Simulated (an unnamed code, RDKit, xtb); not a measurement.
**C6H7ClN2: which of the isomers drawn lies lowest?**

A sample of isomers of C6H7ClN2 is drawn. Aim: find which of them has the lowest free energy at 298.15 K, then its properties. The sample is small against all isomers, and the most stable one of this formula need not be in it.

Plan: many cheap relaxations first (GFN2-xTB), then density-functional screening, relaxation at B3LYP-D3(BJ)/def2-SVP, vibrations (at GFN2-xTB) and a final energy. The numbers are computed, not measured.

## (1) Possible bonding patterns

Isomers were taken from a list of plausible structures; this is a sample, not all of them. That gives 14 candidates.

```csv
label,SMILES,spin
c068,CCc1cc(Cl)cnn1,singlet
c102,C=C(C)c1[nH]cnc1Cl,singlet
c104,ClCCc1ccnnc1,singlet
c287,C=NC(=N)[C@@H]1C/C1=C/Cl,singlet
c296,CNc1cncc(Cl)c1,singlet
c381,Clc1ccnn1C1CC1,singlet
c564,Cc1cnc(C)c(Cl)n1,singlet
c657,C=CCn1cc(Cl)cn1,singlet
c671,CC[C@H](Cl)C(C#N)C#N,singlet
c679,C=Cc1cn(C)c(Cl)n1,singlet
c776,Cn1cc(/C=C/Cl)cn1,singlet
c894,CCc1cnncc1Cl,singlet
c945,Clc1cncn1C1CC1,singlet
c994,C=C(Cl)/C(CC#N)=N\C,singlet
```

Candidates are built by distance geometry, with a force field where one applies, in up to four conformers (letters a to d).

## (2) Search with GFN2-xTB

All 31 starts are relaxed the same way. One of them, c945a (taken from a list of plausible isomers, embedded by distance geometry and MMFF94), in full:

start.xyz reads:

```xyz
16
c945a
C      0.560665    -0.578914     1.841386
C      1.126464    -1.772828     1.594969
C      1.139810    -0.686148    -0.293444
C      0.066656     1.478600     0.399330
C     -1.402295     1.824739     0.489435
C     -0.718575     1.839299    -0.832682
Cl    -0.048674     0.144832     3.241501
N      1.538979    -1.847343     0.220208
N      0.531566     0.110885     0.648808
H      1.329178    -2.585148     2.250137
H      1.290517    -0.406687    -1.292709
H      0.813624     2.230694     0.753508
H     -1.636958     2.807286     0.926089
H     -2.105667     1.070292     0.701086
H     -0.535111     2.810068    -1.297907
H     -1.015056     1.068039    -1.532633
```

Run with:

```
xtb start.xyz --gfn 2 --opt
```

The program printed (excerpt; [...] marks lines left out):

```text
* xtb version 6.7.1
[...]
          :  # basis functions                  49          :
[...]
          :  # electrons                        48          :
[...]
          :  Hamiltonian                  GFN2-xTB          :
[...]
          :  net charge                          0          :
          :  unpaired electrons                  0          :
[...]
   *** convergence criteria satisfied after 15 iterations ***
[...]
   *** GEOMETRY OPTIMIZATION CONVERGED AFTER 9 ITERATIONS ***
[...]
   *** convergence criteria satisfied after 3 iterations ***
[...]
         ::                     SUMMARY                     ::
         :::::::::::::::::::::::::::::::::::::::::::::::::::::
         :: total energy             -26.802312204276 Eh    ::
         :: gradient norm              0.000308049709 Eh/a0 ::
         :: HOMO-LUMO gap              4.654336669893 eV    ::
         ::.................................................::
         :: SCC energy               -27.139660420831 Eh    ::
         :: -> isotropic ES            0.014747480830 Eh    ::
         :: -> anisotropic ES          0.001713267434 Eh    ::
         :: -> anisotropic XC          0.015850819505 Eh    ::
         :: -> dispersion             -0.013840584367 Eh    ::
         :: repulsion energy           0.337348216555 Eh    ::
         :: add. restraining           0.000000000000 Eh    ::
         :: total charge              -0.000000000000 e     ::
         :::::::::::::::::::::::::::::::::::::::::::::::::::::
[...]
        24        2.0000           -0.3873547             -10.5405 (HOMO)
        25                         -0.2163110              -5.8861 (LUMO)
[...]
          | TOTAL ENERGY              -26.802312204276 Eh   |
          | GRADIENT NORM               0.000308049709 Eh/α |
          | HOMO-LUMO GAP               4.654336669893 eV   |
           -------------------------------------------------
[...]
```

## (3) Distinct minima at GFN2-xTB

31 of the 31 relaxations converged. 31 distinct structures remain, the lowest 22 here:

```csv
label,start,SMILES after,spin,energy (kcal/mol)
c564a,drawn,Cc1cnc(C)c(Cl)n1,singlet,0.0
c296b,drawn,CNc1cncc(Cl)c1,singlet,6.6
c296a,drawn,CNc1cncc(Cl)c1,singlet,6.7
c679a,drawn,C=Cc1cn(C)c(Cl)n1,singlet,9.7
c945a,drawn,Clc1cncn1C1CC1,singlet,9.7
c102a,drawn,C=C(C)c1[nH]cnc1Cl,singlet,10.3
c102b,drawn,C=C(C)c1[nH]cnc1Cl,singlet,10.7
c945b,drawn,Clc1cncn1C1CC1,singlet,10.8
c381a,drawn,Clc1ccnn1C1CC1,singlet,19.8
c776a,drawn,Cn1cc(/C=C/Cl)cn1,singlet,21.0
c776b,drawn,Cn1cc(/C=C/Cl)cn1,singlet,21.0
c381b,drawn,Clc1ccnn1C1CC1,singlet,21.2
c068a,drawn,CCc1cc(Cl)cnn1,singlet,21.4
c894a,drawn,CCc1cnncc1Cl,singlet,21.5
c894b,drawn,CCc1cnncc1Cl,singlet,22.0
c657c,drawn,C=CCn1cc(Cl)cn1,singlet,26.9
c657a,drawn,C=CCn1cc(Cl)cn1,singlet,27.0
c657b,drawn,C=CCn1cc(Cl)cn1,singlet,27.4
c104b,drawn,ClCCc1ccnnc1,singlet,29.5
c104c,drawn,ClCCc1ccnnc1,singlet,29.9
c104a,drawn,ClCCc1ccnnc1,singlet,30.1
c671a,drawn,CC[C@H](Cl)C(C#N)C#N,singlet,54.0
```

## (4) Screening with a density functional

A choice of the minima (the low ones first, few conformers of a pattern, up to a cap) and the lowest that fell apart get a single point at r2SCAN-D4/def2-SVP on the tight-binding geometry, and one at HF/STO-3G for comparison. The lowest singlets are also tried as triplets at the same geometry (label ending in t). Within 30 kcal/mol but not screened, among others: c657a, c657b, c104b, c104c. The first, c564a:

input.yaml reads:

```yaml
crystal:
  periodic: [false, false, false]
  atoms:
    - symbol: C
      position_ang: [-1.309325, 2.004430, 2.471050]
    - symbol: C
      position_ang: [-0.609630, 1.214870, 1.416122]
    - symbol: C
      position_ang: [-0.914330, 1.313723, 0.061141]
    - symbol: C
      position_ang: [0.674464, -0.235595, -0.472843]
    - symbol: C
      position_ang: [1.379622, -1.036003, -1.511638]
    - symbol: C
      position_ang: [0.973356, -0.324667, 0.892464]
    - symbol: Cl
      position_ang: [2.205860, -1.388014, 1.455788]
    - symbol: N
      position_ang: [-0.280644, 0.599649, -0.854448]
    - symbol: N
      position_ang: [0.349210, 0.380090, 1.808930]
    - symbol: H
      position_ang: [-0.883544, 1.767448, 3.441285]
    - symbol: H
      position_ang: [-1.201372, 3.070170, 2.278047]
    - symbol: H
      position_ang: [-2.371871, 1.767929, 2.475341]
    - symbol: H
      position_ang: [-1.683944, 1.978949, -0.304374]
    - symbol: H
      position_ang: [0.979475, -0.787921, -2.489916]
    - symbol: H
      position_ang: [1.246506, -2.099167, -1.318926]
    - symbol: H
      position_ang: [2.447403, -0.825652, -1.486648]
basis:
  gaussian: {orbitals: def2-SVP}
hamiltonian: {xc: r2scan, dispersion: d4}
scf: {lower_state_search: "off"}
```

Run with:

```
dft run input.yaml --threads 4 --pin off --max-ram 7830MiB --events-out events.jsonl --progress --plain --runs-dir runs
```

The program printed (excerpt; [...] marks lines left out):

```text
Warning: RAYON_NUM_THREADS=4 ignored (pool sized by the plan → 4); use --threads N
Functional definition: r2SCAN
  name "r2SCAN"
[...]
1893 factors; their error is unknown
[...]
mean field -21821.82892656 eV, -801.9374216843 hartree, gradient 6.9e-6 eV, S^2 0.000000; 0 other end points of the search recorded, 0 dependent functions left out
reference -21821.82893728 eV, -801.9374220780 hartree; 37, 37 occupied and 128, 128 virtual orbitals, 1893 factors
Total energy: -21821.95824814 eV, -801.9421741646 hartree
Checks for a lower state left out: stability, starts, cluster_reference, orbital_swaps, neighbouring_geometries, increment
```

Wall time 2.6 s (4 threads of Arm Neoverse V1, shared host); peak memory 0.24 GiB.

Relative energies in kcal/mol, each column from its lowest structure that stays in one piece:

```csv
label,SMILES,spin,GFN2-xTB,HF/STO-3G,r2SCAN-D4/def2-SVP
c564a,Cc1cnc(C)c(Cl)n1,singlet,0.0,0.0,0.0
c296b,CNc1cncc(Cl)c1,singlet,6.6,13.6,6.8
c296a,CNc1cncc(Cl)c1,singlet,6.7,14.0,7.5
c102a,C=C(C)c1[nH]cnc1Cl,singlet,10.3,25.9,13.3
c102b,C=C(C)c1[nH]cnc1Cl,singlet,10.7,25.4,13.8
c679a,C=Cc1cn(C)c(Cl)n1,singlet,9.7,27.5,19.6
c068a,CCc1cc(Cl)cnn1,singlet,21.4,20.2,28.2
c894a,CCc1cnncc1Cl,singlet,21.5,20.6,28.3
c894b,CCc1cnncc1Cl,singlet,22.0,21.8,28.7
c776a,Cn1cc(/C=C/Cl)cn1,singlet,21.0,31.8,28.7
c945a,Clc1cncn1C1CC1,singlet,9.7,27.8,29.0
c776b,Cn1cc(/C=C/Cl)cn1,singlet,21.0,32.0,29.2
c945b,Clc1cncn1C1CC1,singlet,10.8,30.4,32.2
c657c,C=CCn1cc(Cl)cn1,singlet,26.9,40.5,37.6
c381a,Clc1ccnn1C1CC1,singlet,19.8,34.6,37.7
c381b,Clc1ccnn1C1CC1,singlet,21.2,37.6,41.2
c564at,Cc1cnc(C)c(Cl)n1,triplet,–,–,79.4
c296bt,CNc1cncc(Cl)c1,triplet,–,–,87.9
```

Measured from c564a, GFN2-xTB misplaces c945b by 21 kcal/mol against r2SCAN-D4/def2-SVP, so minima dropped on its energies alone could hide the lowest isomer.

## (5) Refinement at B3LYP-D3(BJ)/def2-SVP

4 candidates are relaxed at B3LYP-D3(BJ)/def2-SVP (chosen among the lowest in one piece, one conformer a pattern). The first, c564a:

input.yaml reads:

```yaml
basis:
  gaussian:
    orbitals: def2-SVP
crystal:
  periodic: [false, false, false]
  atoms:
    - {symbol: C, position_ang: [-1.309325, 2.004430, 2.471050]}
    - {symbol: C, position_ang: [-0.609630, 1.214870, 1.416122]}
    - {symbol: C, position_ang: [-0.914330, 1.313723, 0.061141]}
    - {symbol: C, position_ang: [0.674464, -0.235595, -0.472843]}
    - {symbol: C, position_ang: [1.379622, -1.036003, -1.511638]}
    - {symbol: C, position_ang: [0.973356, -0.324667, 0.892464]}
    - {symbol: Cl, position_ang: [2.205860, -1.388014, 1.455788]}
    - {symbol: N, position_ang: [-0.280644, 0.599649, -0.854448]}
    - {symbol: N, position_ang: [0.349210, 0.380090, 1.808930]}
    - {symbol: H, position_ang: [-0.883544, 1.767448, 3.441285]}
    - {symbol: H, position_ang: [-1.201372, 3.070170, 2.278047]}
    - {symbol: H, position_ang: [-2.371871, 1.767929, 2.475341]}
    - {symbol: H, position_ang: [-1.683944, 1.978949, -0.304374]}
    - {symbol: H, position_ang: [0.979475, -0.787921, -2.489916]}
    - {symbol: H, position_ang: [1.246506, -2.099167, -1.318926]}
    - {symbol: H, position_ang: [2.447403, -0.825652, -1.486648]}
scf:
  lower_state_search: "off"
relax:
  f_tol: 0.006
hamiltonian:
  xc: {name: B3LYP}
  dispersion: d3bj
```

Run with:

```
dft run input.yaml --threads 4 --pin off --max-ram 7830MiB --events-out events.jsonl --progress --plain --runs-dir runs
```

The program printed:

```text
Warning: RAYON_NUM_THREADS=4 ignored (pool sized by the plan → 4); use --threads N
The last accepted step is kept in runs//last_step.txt (removed where the run ends without a failure and the disk answers)
Functional definition: B3LYP
  name "B3LYP"
  parameter a0 = 0.2
  parameter ax = 0.72
  parameter ac = 0.81
  exchange = (1 - a0 - ax)*slater_x + ax*b88_x + a0*exact_x
  correlation = (1 - ac)*vwn_rpa_c + ac*lyp_c
these checks for a lower state are left out or cut short: stability, starts, cluster_reference, orbital_swaps, neighbouring_geometries, increment
1889 factors; integrals over basis functions are off by at most 3.7e-4 eV
mean field evaluation 1: about -21817.5268 eV, gradient 6.6e1 eV
mean field evaluation 2: about -21812.5484 eV, gradient 7.9e1 eV
mean field evaluation 4: about -21828.1510 eV, gradient 6.0e0 eV
mean field evaluation 8: about -21828.3080 eV, gradient 6.9e-1 eV
mean field evaluation 16: about -21828.3092 eV, gradient 2.9e-4 eV
mean field -21828.30917207 eV, -802.1755663142 hartree, gradient 2.7e-6 eV, S^2 0.000000; 0 other end points of the search recorded, 0 dependent functions left out
the calculation of the forces begins
reference -21828.30946104 eV, -802.1755769337 hartree; 37, 37 occupied and 128, 128 virtual orbitals, 1889 factors
relax step   1: F+E_penalty+E_count = -21829.12197391 eV  Δ(F+E_penalty+E_count) = +0.000e0 eV  max|allowed force component| = 5.504e-1 eV/Å  Δτ_max = 0.0000 Å  (19 SCF iters, accepted)
these checks for a lower state are left out or cut short: stability, starts, cluster_reference, orbital_swaps, neighbouring_geometries, increment
1889 factors; integrals over basis functions are off by at most 3.6e-4 eV
mean field -21828.36844556 eV, -802.1777445749 hartree, gradient 1.2e-6 eV, S^2 0.000000; 0 other end points of the search recorded, 0 dependent functions left out
the calculation of the forces begins
reference -21828.36873611 eV, -802.1777552523 hartree; 37, 37 occupied and 128, 128 virtual orbitals, 1889 factors
relax step   2: F+E_penalty+E_count = -21829.17747047 eV  Δ(F+E_penalty+E_count) = -5.550e-2 eV  max|allowed force component| = 3.080e-1 eV/Å  Δτ_max = 0.0342 Å  (23 SCF iters, accepted)
these checks for a lower state are left out or cut short: stability, starts, cluster_reference, orbital_swaps, neighbouring_geometries, increment
1889 factors; integrals over basis functions are off by at most 3.6e-4 eV
mean field evaluation 32: about -21828.3775 eV, gradient 2.0e-1 eV
mean field -21828.37756530 eV, -802.1780797190 hartree, gradient 1.2e-6 eV, S^2 0.000000; 0 other end points of the search recorded, 0 dependent functions left out
the calculation of the forces begins
reference -21828.37785639 eV, -802.1780904164 hartree; 37, 37 occupied and 128, 128 virtual orbitals, 1889 factors
relax step   3: F+E_penalty+E_count = -21829.18490348 eV  Δ(F+E_penalty+E_count) = -7.433e-3 eV  max|allowed force component| = 1.511e-1 eV/Å  Δτ_max = 0.0171 Å  (23 SCF iters, accepted)
[... from here on, the SCF cycles and remarks between the steps are left out ...]
relax step   4: F+E_penalty+E_count = -21829.18542380 eV  Δ(F+E_penalty+E_count) = -5.203e-4 eV  max|allowed force component| = 2.495e-2 eV/Å  Δτ_max = 0.0096 Å  (16 SCF iters, accepted)
relax step   5: F+E_penalty+E_count = -21829.18553333 eV  Δ(F+E_penalty+E_count) = -1.095e-4 eV  max|allowed force component| = 2.026e-2 eV/Å  Δτ_max = 0.0114 Å  (14 SCF iters, accepted)
relax step   6: F+E_penalty+E_count = -21829.18560509 eV  Δ(F+E_penalty+E_count) = -7.175e-5 eV  max|allowed force component| = 4.832e-3 eV/Å  Δτ_max = 0.0150 Å  (14 SCF iters, accepted)
relax step   7: F+E_penalty+E_count = -21829.17442125 eV  Δ(F+E_penalty+E_count) = +1.118e-2 eV  max|allowed force component| = 5.084e-1 eV/Å  Δτ_max = 0.1915 Å  (19 SCF iters, rejected (line search))
relax step   8: F+E_penalty+E_count = -21829.18566746 eV  Δ(F+E_penalty+E_count) = -6.238e-5 eV  max|allowed force component| = 1.342e-2 eV/Å  Δτ_max = 0.0130 Å  (14 SCF iters, accepted)
relax step   9: F+E_penalty+E_count = -21829.18581496 eV  Δ(F+E_penalty+E_count) = -1.475e-4 eV  max|allowed force component| = 1.220e-1 eV/Å  Δτ_max = 0.0993 Å  (21 SCF iters, accepted)
relax step  10: F+E_penalty+E_count = -21829.18634053 eV  Δ(F+E_penalty+E_count) = -5.256e-4 eV  max|allowed force component| = 4.703e-2 eV/Å  Δτ_max = 0.0127 Å  (15 SCF iters, accepted)
relax step  11: F+E_penalty+E_count = -21829.18732130 eV  Δ(F+E_penalty+E_count) = -9.808e-4 eV  max|allowed force component| = 6.310e-3 eV/Å  Δτ_max = 0.0555 Å  (21 SCF iters, accepted)
relax step  12: F+E_penalty+E_count = -21829.18776206 eV  Δ(F+E_penalty+E_count) = -4.408e-4 eV  max|allowed force component| = 6.139e-2 eV/Å  Δτ_max = 0.0425 Å  (22 SCF iters, accepted)
relax step  13: F+E_penalty+E_count = -21829.17326463 eV  Δ(F+E_penalty+E_count) = +1.450e-2 eV  max|allowed force component| = 5.905e-1 eV/Å  Δτ_max = 0.1939 Å  (19 SCF iters, rejected (line search))
relax step  14: F+E_penalty+E_count = -21829.16361468 eV  Δ(F+E_penalty+E_count) = +2.415e-2 eV  max|allowed force component| = 5.261e-1 eV/Å  Δτ_max = 0.0969 Å  (20 SCF iters, rejected (line search))
relax step  15: F+E_penalty+E_count = -21829.18916383 eV  Δ(F+E_penalty+E_count) = -1.402e-3 eV  max|allowed force component| = 2.420e-2 eV/Å  Δτ_max = 0.0485 Å  (22 SCF iters, accepted)
relax step  16: F+E_penalty+E_count = -21829.19049177 eV  Δ(F+E_penalty+E_count) = -1.328e-3 eV  max|allowed force component| = 1.445e-1 eV/Å  Δτ_max = 0.0976 Å  (21 SCF iters, accepted)
relax step  17: F+E_penalty+E_count = -21829.19145733 eV  Δ(F+E_penalty+E_count) = -9.656e-4 eV  max|allowed force component| = 1.019e-1 eV/Å  Δτ_max = 0.0146 Å  (14 SCF iters, accepted)
relax step  18: F+E_penalty+E_count = -21829.19484315 eV  Δ(F+E_penalty+E_count) = -3.386e-3 eV  max|allowed force component| = 1.569e-2 eV/Å  Δτ_max = 0.0969 Å  (21 SCF iters, accepted)
relax step  19: F+E_penalty+E_count = -21829.17593217 eV  Δ(F+E_penalty+E_count) = +1.891e-2 eV  max|allowed force component| = 5.395e-1 eV/Å  Δτ_max = 0.1957 Å  (19 SCF iters, rejected (line search))
relax step  20: F+E_penalty+E_count = -21829.19616530 eV  Δ(F+E_penalty+E_count) = -1.322e-3 eV  max|allowed force component| = 8.790e-2 eV/Å  Δτ_max = 0.0979 Å  (20 SCF iters, accepted)
relax step  21: F+E_penalty+E_count = -21829.19771081 eV  Δ(F+E_penalty+E_count) = -1.546e-3 eV  max|allowed force component| = 1.080e-1 eV/Å  Δτ_max = 0.0502 Å  (20 SCF iters, accepted)
relax step  22: F+E_penalty+E_count = -21829.19910222 eV  Δ(F+E_penalty+E_count) = -1.391e-3 eV  max|allowed force component| = 9.486e-2 eV/Å  Δτ_max = 0.0432 Å  (22 SCF iters, accepted)
relax step  23: F+E_penalty+E_count = -21829.20122807 eV  Δ(F+E_penalty+E_count) = -2.126e-3 eV  max|allowed force component| = 1.486e-2 eV/Å  Δτ_max = 0.0614 Å  (21 SCF iters, accepted)
relax step  24: F+E_penalty+E_count = -21829.20146274 eV  Δ(F+E_penalty+E_count) = -2.347e-4 eV  max|allowed force component| = 1.325e-1 eV/Å  Δτ_max = 0.1288 Å  (21 SCF iters, accepted)
relax step  25: F+E_penalty+E_count = -21829.20159544 eV  Δ(F+E_penalty+E_count) = -1.327e-4 eV  max|allowed force component| = 1.110e-1 eV/Å  Δτ_max = 0.0303 Å  (22 SCF iters, accepted)
relax step  26: F+E_penalty+E_count = -21829.20316007 eV  Δ(F+E_penalty+E_count) = -1.565e-3 eV  max|allowed force component| = 5.223e-3 eV/Å  Δτ_max = 0.0292 Å  (22 SCF iters, accepted)
relax step  27: F+E_penalty+E_count = -21829.20334931 eV  Δ(F+E_penalty+E_count) = -1.892e-4 eV  max|allowed force component| = 2.797e-2 eV/Å  Δτ_max = 0.0328 Å  (22 SCF iters, accepted)
relax step  28: F+E_penalty+E_count = -21829.20347098 eV  Δ(F+E_penalty+E_count) = -1.217e-4 eV  max|allowed force component| = 2.230e-2 eV/Å  Δτ_max = 0.0181 Å  (13 SCF iters, accepted)
relax step  29: F+E_penalty+E_count = -21829.20359150 eV  Δ(F+E_penalty+E_count) = -1.205e-4 eV  max|allowed force component| = 1.210e-2 eV/Å  Δτ_max = 0.0290 Å  (22 SCF iters, accepted)
relax step  30: F+E_penalty+E_count = -21829.20360797 eV  Δ(F+E_penalty+E_count) = -1.647e-5 eV  max|allowed force component| = 1.713e-2 eV/Å  Δτ_max = 0.0225 Å  (22 SCF iters, accepted)
these checks for a lower state are left out or cut short: stability, starts, cluster_reference, orbital_swaps, neighbouring_geometries, increment
1889 factors; integrals over basis functions are off by at most 4.0e-4 eV
mean field evaluation 224: about -21828.3964 eV, gradient 1.6e-6 eV
mean field -21828.39641545 eV, -802.1787724494 hartree, gradient 1.6e-6 eV, S^2 0.000000; 0 other end points of the search recorded, 0 dependent functions left out
the calculation of the forces begins
reference -21828.39670496 eV, -802.1787830887 hartree; 37, 37 occupied and 128, 128 virtual orbitals, 1889 factors
relax step  31: F+E_penalty+E_count = -21829.20363634 eV  Δ(F+E_penalty+E_count) = -2.837e-5 eV  max|allowed force component| = 3.679e-3 eV/Å  Δτ_max = 0.0045 Å  (14 SCF iters, accepted)
Total energy: -21829.20392586 eV, -802.2084479094 hartree
Atom 0 at    -1.338509     2.008667     2.476109 Å, force    -0.001627     0.000935     0.003679 eV/Å
Atom 1 at    -0.622136     1.218570     1.420158 Å, force    -0.000373    -0.001503    -0.003354 eV/Å
Atom 2 at    -0.806701     1.434453     0.049034 Å, force     0.002223    -0.000831     0.000190 eV/Å
Atom 3 at     0.688055    -0.226784    -0.485895 Å, force    -0.001680    -0.000472     0.002044 eV/Å
Atom 4 at     1.415015    -1.029073    -1.523124 Å, force     0.001577     0.000168    -0.000704 eV/Å
Atom 5 at     0.861121    -0.430312     0.905197 Å, force     0.000790    -0.002516    -0.000826 eV/Å
Atom 6 at     1.972636    -1.673625     1.451149 Å, force    -0.001310     0.002088    -0.001176 eV/Å
Atom 7 at    -0.161500     0.722577    -0.877256 Å, force    -0.000338     0.001174    -0.000136 eV/Å
Atom 8 at     0.232048     0.263523     1.822247 Å, force    -0.000495     0.002052     0.002732 eV/Å
Atom 9 at    -0.612331     2.518195     3.129371 Å, force    -0.002994    -0.001476    -0.002501 eV/Å
Atom 10 at    -2.007819     2.760632     2.035186 Å, force     0.002262    -0.002122     0.001928 eV/Å
Atom 11 at    -1.931525     1.337686     3.117926 Å, force     0.002778     0.002752    -0.002995 eV/Å
Atom 12 at    -1.497356     2.206783    -0.306027 Å, force    -0.000175    -0.000233     0.000825 eV/Å
Atom 13 at     1.113492    -0.684493    -2.520194 Å, force    -0.000178    -0.000176     0.000569 eV/Å
Atom 14 at     1.190713    -2.102963    -1.421155 Å, force    -0.000048     0.000436    -0.000016 eV/Å
Atom 15 at     2.506033    -0.923596    -1.411351 Å, force    -0.000412    -0.000276    -0.000260 eV/Å
Dipole moment:    -0.172741     0.192771    -0.042979 e Å
Checks for a lower state left out: stability, starts, cluster_reference, orbital_swaps, neighbouring_geometries, increment
```

Wall time 1.7 min (4 threads of Arm Neoverse V1, shared host); peak memory 0.52 GiB.

Energy change by step (eV): 0.0000, -0.0555, -0.0629, -0.0634, -0.0636, -0.0636, -0.0524, -0.0637, -0.0638, -0.0644, -0.0653, -0.0658, -0.0513, -0.0416, -0.0672, -0.0685, -0.0695, -0.0729, -0.0540, -0.0742, -0.0757, -0.0771, -0.0793, -0.0795, -0.0796, -0.0812, -0.0814, -0.0815, -0.0816, -0.0816.

After the run. Bond lengths: C1–C2 1.501 Å, C2–C3 1.400 Å, C4–C5 1.499 Å, C4–C6 1.417 Å, C6–Cl7 1.755 Å, C3–N8 1.335 Å, C4–N8 1.333 Å, C2–N9 1.343 Å, C6–N9 1.311 Å, C1–H10 1.102 Å, C1–H11 1.099 Å, C1–H12 1.102 Å, C3–H13 1.095 Å, C5–H14 1.097 Å, C5–H15 1.102 Å, C5–H16 1.102 Å. Some angles: C1–C2–C3 123.0°, C1–C2–N9 117.9°, C3–C2–N9 119.1°, C2–C3–N8 122.3°, C5–C4–C6 122.9°, C5–C4–N8 119.1°, C6–C4–N8 117.9°, C4–C6–Cl7 119.0°, C4–C6–N9 123.5°, Cl7–C6–N9 117.5°. 

(Part 1 of 2 ends here.)
